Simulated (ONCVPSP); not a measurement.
**Pseudopotential generation for Cu: ONCV, PBE**

Do these settings give a usable potential? It is generated, then checked for transferability, scattering, ghosts and hardness.

Method: ONCVPSP 4.0.1.1 (patched build), PBE, scalar-relativistic.

**1. The atom and the settings**

Typed settings, in words:

```json
{"element": "copper (Cu, Z = 29)", "type": "optimised norm-conserving Vanderbilt (ONCV)", "frozen core": "[Ne]", "valence charge": "19", "reference configuration": "3s2 3p6 3d10 4s1", "partial waves": "3s+4s: rc 0.95 bohr, ncon 4, nbas 8, qcut 12.1 1/bohr, 2 projectors; 3p: rc 1.15 bohr, ncon 5, nbas 8, qcut 10.2 1/bohr, 2 projectors, debl 0.6 Ha; 3d: rc 1.30 bohr, ncon 5, nbas 10, qcut 11.1 1/bohr, 2 projectors, debl 0.8 Ha", "local potential": "polynomial inside 0.75 bohr (lpopt 3, dvloc0 0 Ha)", "core correction": "not asked for"}
```

An earlier all-electron run gives the scale for the radii.

All-electron outer shells of the reference configuration (PBE, scalar-relativistic, ld1.x):

| shell | level (eV) | outermost node (bohr) | outermost maximum (bohr) |
| --- | --- | --- | --- |
| 2p | -916.98 | – | 0.16 |
| 3s | -114.70 | 0.29 | 0.61 |
| 3p | -72.14 | 0.26 | 0.62 |
| 3d | -5.04 | – | 0.60 |
| 4s | -4.61 | 0.89 | 2.27 |
| 4p | -0.70 | 0.97 | 3.65 |

**2. Generation**

Cu.dat

```
# ATOM AND REFERENCE CONFIGURATION
# atsym  z   nc   nv     iexc    psfile
  Cu 29.00    3    4        4      upf
#
#   n    l    f
    1    0    2.00
    2    0    2.00
    2    1    6.00
    3    0    2.00
    3    1    6.00
    3    2   10.00
    4    0    1.00
#
# PSEUDOPOTENTIAL AND OPTIMIZATION
# lmax
    2
#
#   l,   rc,      ep,       ncon, nbas, qcut
    0    0.95    0.00    4    8   12.10
    1    1.15    0.00    5    8   10.20
    2    1.30    0.00    5   10   11.10
#
# LOCAL POTENTIAL
# lloc, lpopt,  rc(5),   dvloc0
    4    3    0.75    0.00
#
# VANDERBILT-KLEINMAN-BYLANDER PROJECTORs
# l, nproj, debl
    0    2    2.30
    1    2    0.60
    2    2    0.80
#
# MODEL CORE CHARGE
# icmod, fcfact, rcfact
    0    0.00    0.00
#
# LOG DERIVATIVE ANALYSIS
# epsh1, epsh2, depsh
   -6.00    5.00    0.04
#
# OUTPUT GRID
# rlmax, drl
    6.00    0.01
#
# TEST CONFIGURATIONS
# ncnf
    4
# nvcnf
#   n    l    f
    4
    3    0    2.00
    3    1    6.00
    3    2   10.00
    4    0    0.00
#
    4
    3    0    2.00
    3    1    6.00
    3    2    9.00
    4    0    0.00
#
    4
    3    0    2.00
    3    1    6.00
    3    2    8.00
    4    0    0.00
#
    5
    3    0    2.00
    3    1    6.00
    3    2   10.00
    4    0    0.00
    4    1    1.00
#
```

Command:

```console
$ oncvpsp.x < Cu.dat > Cu.out
```

What the program wrote to Cu.out (without the consistency checks and plot data):

```text
ONCVPSP  (Optimized Norm-Conservinng Vanderbilt PSeudopotential)
scalar-relativistic version 4.0.1.1, modified

#   n    l    f        energy (Ha)
    1    0    2.00    -3.2527452E+02
    2    0    2.00    -3.9045224E+01
    2    1    6.00    -3.3698282E+01
    3    0    2.00    -4.2152924E+00
    3    1    6.00    -2.6512387E+00
    3    2   10.00    -1.8516466E-01
    4    0    1.00    -1.6941097E-01

Reference configufation results
  iterations    31
  all-electron total energy (Ha)   -1.65484922D+03

Begin loop to  construct optimized pseudo wave functions
and semi-local pseudopoentials for all angular momenta

Calculating optimized projector #   1

 for l=   0

    Fraction of norm inside rc  0.827054
    Optimizing pswf for qcut=  12.12 a_B^-1,  ecut=  73.46 Ha
    Residual kinetic energy error=  2.33D-05 Ha

    Energy error per electron        Cutoff
         Ha          eV             Ha
         0.01000     0.27211       46.57
         0.00100     0.02721       58.42
         0.00010     0.00272       67.25
         0.00001     0.00027      120.71

Calculating optimized projector #   2

 for l=   0

    Fraction of norm inside rc  0.022015
    Optimizing pswf for qcut=  12.12 a_B^-1,  ecut=  73.46 Ha
    Residual kinetic energy error=  3.70D-06 Ha

    Energy error per electron        Cutoff
         Ha          eV             Ha
         0.01000     0.27211       29.29
         0.00100     0.02721       47.10
         0.00010     0.00272       59.86
         0.00001     0.00027       69.33

WARNING wellstate: negative energy specified for n= 4 l=  1
WARNING scattering state with energy  0.25000000
WARNING will be used for the first projector

   Wellstate for l =  1  n =  4
     eigenvalue =   0.2500
     asymptotic potential =   0.7500
     half-point radius =  3.4582

Calculating optimized projector #   1

 for l=   1

    Fraction of norm inside rc  0.896207
    Optimizing pswf for qcut=  10.19 a_B^-1,  ecut=  51.93 Ha
    Residual kinetic energy error=  6.22D-05 Ha

    Energy error per electron        Cutoff
         Ha          eV             Ha
         0.01000     0.27211       34.94
         0.00100     0.02721       43.38
         0.00010     0.00272       50.26
         0.00001     0.00027       81.01

Calculating optimized projector #   2

 for l=   1

    Fraction of norm inside rc  0.036733
    Optimizing pswf for qcut=  10.19 a_B^-1,  ecut=  51.93 Ha
    Residual kinetic energy error=  8.08D-06 Ha

    Energy error per electron        Cutoff
         Ha          eV             Ha
         0.01000     0.27211       25.45
         0.00100     0.02721       35.82
         0.00010     0.00272       44.33
         0.00001     0.00027       51.26

   Wellstate for l =  2  n =  4
     eigenvalue =   0.6148
     asymptotic potential =   1.1148
     half-point radius =  4.1728

Calculating optimized projector #   1

 for l=   2

    Fraction of norm inside rc  0.749616
    Optimizing pswf for qcut=  11.11 a_B^-1,  ecut=  61.68 Ha
    Residual kinetic energy error=  2.36D-04 Ha

    Energy error per electron        Cutoff
         Ha          eV             Ha
         0.01000     0.27211       48.52
         0.00100     0.02721       56.57
         0.00010     0.00272      106.42
         0.00001     0.00027      333.92

Calculating optimized projector #   2

 for l=   2

    Fraction of norm inside rc  0.078990
    Optimizing pswf for qcut=  11.11 a_B^-1,  ecut=  61.68 Ha
    Residual kinetic energy error=  6.29D-05 Ha

    Energy error per electron        Cutoff
         Ha          eV             Ha
         0.01000     0.27211       42.54
         0.00100     0.02721       52.35
         0.00010     0.00272       60.15
         0.00001     0.00027       90.25

Construct Vanderbilt / Kleinmman-Bylander projectors

B matrix Hermiticity error, ll=   0
   1   2    4.4388E-04

  Orthonormal projector coefficients  2.2091E+01  3.1022E+00

B matrix Hermiticity error, ll=   1
   1   2    3.2937E-04

  Orthonormal projector coefficients  5.0883E+00  1.0023E+00

B matrix Hermiticity error, ll=   2
   1   2    8.4089E-05

  Orthonormal projector coefficients -8.2298E+00 -3.5067E+00

Pseudoatom total energy -192.912010

Diagnostic tests using Vanderbilt-Kleinman-Bylander pseudopotentials
  1 or more projectors used as specified by nproj input data

   l    rcore       rmatch      e in        delta e   norm test  slope test

   0   0.9503571   0.9792120  -4.2152924  -0.0000169   1.0002319   1.0002501
   0   0.9503571   0.9792120  -0.1694110   0.0000093   1.0001198   1.0000972

   1   1.1508592   1.1858018  -2.6512387   0.0000131   1.0001944   1.0002116
   1   1.1508592   1.1858018   0.2500000   0.0000734   1.0003930   1.0003930

   2   1.3049077   1.3445275  -0.1851647  -0.0000032   1.0001338   1.0001414
   2   1.3049077   1.3445275   0.6148353  -0.0000023   1.0002575   1.0002575

 Testing for bound ghosts
   n   l    E NL Schr. Eq   E Basis Diag.   E Cutoff

   1   0       -4.215309       -4.215199    291.08
   2   0       -0.169402        0.379600    291.08

   2   1       -2.651226       -2.651180    229.26

   3   2       -0.185168       -0.178909    325.52

 Testing for highly-localized positive-energy ghosts
       l    <radius>/rc     E Basis Diag.   E Cutoff

Test configuration 0

   n   l     f        eae           eps        diff
   1   0  2.0000 -325.27451999
   2   0  2.0000  -39.04522397
   2   1  6.0000  -33.69828223
   3   0  2.0000   -4.21529237   -4.21530925   -1.69D-05
   3   1  6.0000   -2.65123870   -2.65122556    1.31D-05
   3   2 10.0000   -0.18516466   -0.18516788   -3.21D-06
   4   0  1.0000   -0.16941097   -0.16940168    9.29D-06

    Total energies and differences
      AE_ref= -1.65484922D+03  AE_tst= -1.65484922D+03  dif=  0.00D+00
      PS_ref= -1.92912010D+02  PS_tst= -1.92912010D+02  dif=  3.69D-13
      PSP excitation error= -3.69D-13

Test configuration 1

   n   l     f        eae           eps        diff
   1   0  2.0000 -325.59186900
   2   0  2.0000  -39.35290449
   2   1  6.0000  -34.00678728
   3   0  2.0000   -4.53200588   -4.53144831    5.58D-04
   3   1  6.0000   -2.96913099   -2.96846021    6.71D-04
   3   2 10.0000   -0.50194273   -0.50206236   -1.20D-04

    Total energies and differences
      AE_ref= -1.65484922D+03  AE_tst= -1.65454971D+03  dif=  3.00D-01
      PS_ref= -1.92912010D+02  PS_tst= -1.92612654D+02  dif=  2.99D-01
      PSP excitation error=  1.57D-04

Test configuration 2

   n   l     f        eae           eps        diff
   1   0  2.0000 -326.21755518
   2   0  2.0000  -39.99094519
   2   1  6.0000  -34.64342349
   3   0  2.0000   -5.15541721   -5.15524146    1.76D-04
   3   1  6.0000   -3.58743895   -3.58731631    1.23D-04
   3   2  9.0000   -1.08881248   -1.08856080    2.52D-04

    Total energies and differences
      AE_ref= -1.65484922D+03  AE_tst= -1.65376575D+03  dif=  1.08D+00
      PS_ref= -1.92912010D+02  PS_tst= -1.91828577D+02  dif=  1.08D+00
      PSP excitation error=  3.61D-05

Test configuration 3

psatom: WARNING lschvkbb convergence error n,l,iter=   3   2   3
ea(ii),et,emin,emax -1.851679E-01 -2.036847E-01 -2.036847E-01 -2.036847E-01
run_config: WARNING for fully non-local PS atom, stg. 1
 WARNING no output for configuration 4

Test configuration 4

   n   l     f        eae           eps        diff
   1   0  2.0000 -325.35257577
   2   0  2.0000  -39.11764987
   2   1  6.0000  -33.77112875
   3   0  2.0000   -4.29346797   -4.29313759    3.30D-04
   3   1  6.0000   -2.73003682   -2.72963096    4.06D-04
   3   2 10.0000   -0.26287165   -0.26296977   -9.81D-05
   4   1  1.0000   -0.06302347   -0.06298754    3.59D-05

    Total energies and differences
      AE_ref= -1.65484922D+03  AE_tst= -1.65469714D+03  dif=  1.52D-01
      PS_ref= -1.92912010D+02  PS_tst= -1.92760004D+02  dif=  1.52D-01
      PSP excitation error=  7.70D-05
```

Run time: 5.8 s. Hardware: 1 thread of Neoverse-N1, shared host.

The projector energies used in the p channel were -2.651, 0.250 Ha; the program set a typed value aside.

All-electron and pseudo partial waves u(r) = r·R(r), from the program's wave files:

| r (bohr) | 3p AE | 3p PS |
| --- | --- | --- |
| 0.065 | -0.4461 | 0.0380 |
| 0.130 | -0.6512 | 0.1460 |
| 0.195 | -0.4224 | 0.3090 |
| 0.260 | -0.0003 | 0.5050 |
| 0.325 | 0.4303 | 0.7093 |
| 0.390 | 0.7813 | 0.8981 |
| 0.455 | 1.0274 | 1.0526 |
| 0.520 | 1.1735 | 1.1604 |
| 0.585 | 1.2370 | 1.2169 |
| 0.650 | 1.2393 | 1.2248 |
| 0.715 | 1.1995 | 1.1924 |
| 0.780 | 1.1328 | 1.1305 |
| 0.845 | 1.0507 | 1.0505 |
| 0.910 | 0.9615 | 0.9616 |
| 0.975 | 0.8708 | 0.8707 |
| 1.040 | 0.7823 | 0.7822 |
| 1.105 | 0.6983 | 0.6982 |
| 1.170 | 0.6202 | 0.6201 |
| 1.235 | 0.5485 | 0.5484 |
| 1.300 | 0.4835 | 0.4834 |
| 1.365 | 0.4250 | 0.4249 |
| 1.430 | 0.3727 | 0.3726 |
| 1.495 | 0.3262 | 0.3261 |
| 1.560 | 0.2850 | 0.2850 |
| 1.625 | 0.2487 | 0.2486 |
| 1.690 | 0.2167 | 0.2166 |

**3. Transferability, from the output's test configurations**

1 test gave no usable energy difference (3s2 3p6 3d8 4s0).

Energies count from the reference configuration 3s2 3p6 3d10 4s1; the error is all-electron less pseudo.

| valence configuration | charge | ΔE all-electron (eV) | error AE − PS (meV) |
| --- | --- | --- | --- |
| 3s2 3p6 3d10 4s0 | +1 | 8.150 | +4.3 |
| 3s2 3p6 3d9 4s0 | +2 | 29.483 | +1.0 |
| 3s2 3p6 3d10 4s0 4p1 | 0 | 4.138 | +2.1 |

**4. Logarithmic derivatives**

Taken from the files of the generation run. The phase is arctan(r·R′/R) of the radial function R, unwrapped, with energies in Ha. A pole is an energy at which the radial function vanishes at the test radius. The pseudo phase is shifted by a multiple of π to meet the all-electron one at the reference energy. Levels narrower than the energy grid can be missing from the poles. The last column is the largest difference on the grid between −0.5 and +0.5 Ha.

| channel | radius (bohr) | reference (Ha) | poles AE | poles PS | window around the reference with phases within 0.05 rad (Ha) | largest difference near zero (rad) |
| --- | --- | --- | --- | --- | --- | --- |
| s | 0.96 | -0.17 | -1.53 | -1.53 | the whole range | 0.000 |
| p | 1.16 | -2.65 | -1.58 | -1.58 | the whole range | 0.000 |
| d | 1.32 | -0.19 | 0.62 | 0.62 | the whole range | 0.000 |

Phases (rad) along the scan:

| E (Ha) | s AE | s PS | d AE | d PS |
| --- | --- | --- | --- | --- |
| -5.96 | -0.422 | -0.422 | 1.296 | 1.296 |
| -5.40 | -0.797 | -0.797 | 1.278 | 1.278 |
| -4.84 | -1.054 | -1.054 | 1.256 | 1.256 |
| -4.28 | -1.221 | -1.221 | 1.229 | 1.229 |
| -3.72 | -1.336 | -1.336 | 1.194 | 1.194 |
| -3.16 | -1.418 | -1.418 | 1.146 | 1.146 |
| -2.60 | -1.481 | -1.481 | 1.075 | 1.075 |
| -2.04 | -1.532 | -1.532 | 0.956 | 0.956 |
| -1.48 | -1.574 | -1.574 | 0.715 | 0.715 |
| -0.92 | -1.611 | -1.611 | 0.085 | 0.085 |
| -0.36 | -1.644 | -1.644 | -0.922 | -0.922 |
| 0.20 | -1.675 | -1.675 | -1.400 | -1.400 |
| 0.76 | -1.706 | -1.706 | -1.615 | -1.615 |
| 1.32 | -1.736 | -1.736 | -1.760 | -1.760 |
| 1.88 | -1.767 | -1.767 | -1.898 | -1.898 |
| 2.44 | -1.800 | -1.800 | -2.072 | -2.072 |
| 3.00 | -1.836 | -1.836 | -2.349 | -2.349 |
| 3.56 | -1.877 | -1.877 | -2.842 | -2.840 |
| 4.12 | -1.923 | -1.924 | -3.501 | -3.499 |
| 4.68 | -1.980 | -1.980 | -3.969 | -3.967 |

**5. Convergence and ghost test**

From the same output: the cutoffs (Ha) at which the residual kinetic energy of the hardest occupied pseudo-wave falls to 1 and 0.1 mHa per electron are 58 Ha and 106 Ha.

The program's own ghost test: no bound ghost flagged; no localised positive-energy state flagged.

Cutoff (Ha) at which the first wave of each channel reaches a given error (Ha per electron):

| error | s | p | d |
| --- | --- | --- | --- |
| 1.0e-02 | 46.6 | 34.9 | 48.5 |
| 3.2e-03 | 52.9 | 39.3 | 52.5 |
| 1.0e-03 | 58.4 | 43.4 | 56.6 |
| 3.2e-04 | 62.9 | 47.0 | 60.3 |
| 1.0e-04 | 67.2 | 50.3 | 106.4 |
| 3.2e-05 | 71.8 | 57.4 | 207.7 |
| 1.0e-05 | 120.7 | 81.0 | 333.9 |

**6. Summary of results**

| quantity | value |
| --- | --- |
| cutoffs for 1 and 0.1 mHa per electron, occupied waves | 58 Ha and 106 Ha |
| bound ghosts | none found |
| GHOST(+) flags | none at low energy |
| largest test error (AE − PS) | +4.3 meV, for 3s2 3p6 3d10 4s0 (1 test unsolved) |
| largest phase difference near zero energy, channels read | 0.000 rad |
| projector energies reset by the program | p: -2.651, 0.250 Ha |

**Reading.** The worst unpolarised test, 3s2 3p6 3d10 4s0, is off by 4.3 meV on 8.2 eV; by total energies transferability rates as very good where solved. Of the tests 1 gave no usable energy difference, which is a warning in itself. The potential is hard: the looser tolerance needs 58 Ha. No bound ghost shows below the valence levels. Near zero energy the phases of the channels with partial waves agree within 0.001 rad. These are tests on the free atom; a crystal test is still owed.
